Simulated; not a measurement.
# C4H3F3: geometry optimisation

Aim: relax C4H3F3 at this level.

Program: an electronic-structure code. Level of theory: RHF/def2-SVP. These are calculated values, not measurements.

## (1) Starting geometry

SMILES `FC1C=CC1(F)F`, 10 atoms, charge 0, spin multiplicity 1.

Atoms are counted from 1 here; the program's logs count them from 0.

Bond lengths: F1–C2 1.375 Å, C2–C3 1.517 Å, C2–C5 1.571 Å, C2–H8 1.113 Å, C3–C4 1.354 Å, C3–H9 1.100 Å, C4–C5 1.512 Å, C4–H10 1.100 Å, C5–F6 1.365 Å, C5–F7 1.359 Å. Angles: F1–C2–C3 116.5°, F1–C2–C5 115.2°, F1–C2–H8 109.1°, C3–C2–C5 84.8°, C3–C2–H8 116.1°, C5–C2–H8 113.5°, C2–C3–C4 95.1°, C2–C3–H9 131.4°, C4–C3–H9 133.5°, C3–C4–C5 93.1°, C3–C4–H10 134.7°, C5–C4–H10 132.2°, C2–C5–C4 86.9°, C2–C5–F6 115.8°, C2–C5–F7 113.6°, C4–C5–F6 116.1°, C4–C5–F7 116.2°, F6–C5–F7 107.4°.

Geometry (Å):

```mol
C4H3F3
  3D, bonds by distance, orders not assigned

 10 10  0  0  0  0  0  0  0  0999 V2000
   -0.3795   -2.0476   -0.2800 F   0  0
   -0.5104   -0.7903    0.2602 C   0  0
    0.7274   -0.2001    0.9097 C   0  0
    0.8077    0.8605    0.0721 C   0  0
   -0.3652    0.3951   -0.7609 C   0  0
   -1.4262    1.2504   -0.8333 F   0  0
   -0.0805   -0.0083   -2.0266 F   0  0
   -1.4470   -0.7469    0.8601 H   0  0
    1.3134   -0.5207    1.7840 H   0  0
    1.4434    1.7567    0.0177 H   0  0
  1  2  8  0
  2  3  8  0
  2  5  8  0
  2  8  8  0
  3  4  8  0
  3  9  8  0
  4  5  8  0
  4 10  8  0
  5  6  8  0
  5  7  8  0
M  END
```

## (2) Relaxation

The input, input.yaml:

```yaml
crystal:
  periodic: [false, false, false]
  atoms:
    - { symbol: F, position_ang: [-0.379505, -2.04755, -0.280047] }
    - { symbol: C, position_ang: [-0.510414, -0.790286, 0.260172] }
    - { symbol: C, position_ang: [0.727427, -0.200075, 0.909745] }
    - { symbol: C, position_ang: [0.807711, 0.860504, 0.072061] }
    - { symbol: C, position_ang: [-0.365158, 0.39505, -0.760894] }
    - { symbol: F, position_ang: [-1.426176, 1.250364, -0.833303] }
    - { symbol: F, position_ang: [-0.080549, -0.008315, -2.026551] }
    - { symbol: H, position_ang: [-1.44704, -0.746875, 0.860096] }
    - { symbol: H, position_ang: [1.313399, -0.520707, 1.784011] }
    - { symbol: H, position_ang: [1.443404, 1.75669, 0.017711] }
basis:
  gaussian: { orbitals: def2-SVP }
hamiltonian:
  xc: hf
output:
  forces: true
relax:
  f_tol: 0.003
  max_steps: 120
```

The run is started by

```sh
$ dft run input.yaml --threads 1 --pin off --max-ram 2560MiB --backend cpu --events-out ev --progress --plain --runs-dir out
```

Log (excerpt; [...] marks lines left out):

```text
Warning: RAYON_NUM_THREADS=1 ignored (pool sized by the plan → 1); use --threads N
[...]
Functional definition: HF
[...]
1256 factors; integrals over basis functions are off by at most 2.6e-4 eV
[...]
mean field -12275.27396658 eV, -451.1079977923 hartree, gradient 1.9e-5 eV, S^2 0.000000; 0 other end points of the search recorded, 0 dependent functions left out
[...]
reference -12275.27396658 eV, -451.1079977923 hartree; 27, 27 occupied and 86, 86 virtual orbitals, 1256 factors
relax step   1: F+E_penalty+E_count = -12275.27396658 eV  Δ(F+E_penalty+E_count) = +0.000e0 eV  max|allowed force component| = 1.477e0 eV/Å  Δτ_max = 0.0000 Å  (36 SCF iters, accepted)
[...]
relax step   7: F+E_penalty+E_count = -12275.42224300 eV  Δ(F+E_penalty+E_count) = -2.000e-5 eV  max|allowed force component| = 9.403e-3 eV/Å  Δτ_max = 0.0029 Å  (36 SCF iters, accepted)
[...]
relax step   8: F+E_penalty+E_count = -12275.42224779 eV  Δ(F+E_penalty+E_count) = -4.794e-6 eV  max|allowed force component| = 1.900e-3 eV/Å  Δτ_max = 0.0009 Å  (27 SCF iters, accepted)
1256 factors; integrals over basis functions are off by at most 2.3e-4 eV
[...]
mean field -12275.42224779 eV, -451.1134470262 hartree, gradient 1.2e-5 eV, S^2 0.000000; 1 other end points of the search recorded, 0 dependent functions left out
[...]
reference -12275.42224779 eV, -451.1134470262 hartree; 27, 27 occupied and 86, 86 virtual orbitals, 1256 factors
Total energy: -12275.42224779 eV, -451.1134470262 hartree
Atom 0 at    -0.362985    -2.003393    -0.280954 Å, force     0.000409     0.000359     0.000020 eV/Å
Atom 1 at    -0.509636    -0.775836     0.252881 Å, force    -0.001141    -0.000444    -0.000375 eV/Å
Atom 2 at     0.716728    -0.187536     0.905529 Å, force     0.001900     0.000600     0.000699 eV/Å
Atom 3 at     0.802730     0.843463     0.073837 Å, force     0.000857     0.000824     0.000305 eV/Å
Atom 4 at    -0.364305     0.385218    -0.749931 Å, force    -0.000440     0.000100     0.000214 eV/Å
Atom 5 at    -1.402334     1.218036    -0.812454 Å, force    -0.000045     0.000339    -0.000484 eV/Å
Atom 6 at    -0.095943     0.006575    -1.991253 Å, force    -0.000111     0.000053    -0.000174 eV/Å
Atom 7 at    -1.431232    -0.751988     0.833186 Å, force    -0.000358    -0.000284    -0.000091 eV/Å
Atom 8 at     1.287798    -0.497658     1.769447 Å, force    -0.000095    -0.000066     0.000075 eV/Å
Atom 9 at     1.442279     1.711918     0.002714 Å, force    -0.000975    -0.001482    -0.000190 eV/Å
Dipole moment:     0.257603     0.222754     0.584847 e Å
```

Wall time 28 s (1 thread of Arm Neoverse V1, shared host); peak memory 0.25 GiB.

Relaxation path:

| step | energy from step 1 (eV) | largest force component (eV/Å) |
| --- | --- | --- |
| 1 | 0.0000 | 1.4774 |
| 2 | -0.1360 | 0.5835 |
| 3 | -0.1477 | 0.0843 |
| 4 | -0.1482 | 0.0220 |
| 5 | -0.1482 | 0.0151 |
| 6 | -0.1483 | 0.0097 |
| 7 | -0.1483 | 0.0094 |
| 8 | -0.1483 | 0.0019 |

Bond lengths before and after, largest changes first:

| bond | before (Å) | after (Å) | change (Å) |
| --- | --- | --- | --- |
| C5–F7 | 1.359 | 1.325 | -0.033 |
| C5–F6 | 1.365 | 1.332 | -0.032 |
| C2–C5 | 1.571 | 1.541 | -0.030 |
| F1–C2 | 1.375 | 1.347 | -0.028 |
| C3–C4 | 1.354 | 1.327 | -0.026 |
| C2–H8 | 1.113 | 1.089 | -0.024 |
| C4–H10 | 1.100 | 1.081 | -0.019 |
| C3–H9 | 1.100 | 1.081 | -0.019 |

## (3) What came out

```
             quantity      value
        energy gained  0.1483 eV
root mean square move    0.034 Å
        dipole moment     3.25 D
```

What this shows: Bond lengths: F1–C2 1.347 Å, C2–C3 1.509 Å, C2–C5 1.541 Å, C2–H8 1.089 Å, C3–C4 1.327 Å, C3–H9 1.081 Å, C4–C5 1.500 Å, C4–H10 1.081 Å, C5–F6 1.332 Å, C5–F7 1.325 Å. Angles: F1–C2–C3 116.0°, F1–C2–C5 114.7°, F1–C2–H8 108.9°, C3–C2–C5 84.9°, C3–C2–H8 116.7°, C5–C2–H8 114.2°, C2–C3–C4 94.8°, C2–C3–H9 131.5°, C4–C3–H9 133.6°, C3–C4–C5 93.2°, C3–C4–H10 134.7°, C5–C4–H10 132.0°, C2–C5–C4 86.9°, C2–C5–F6 115.3°, C2–C5–F7 114.4°, C4–C5–F6 116.2°, C4–C5–F7 116.4°, F6–C5–F7 107.0°. No frequencies were computed here.
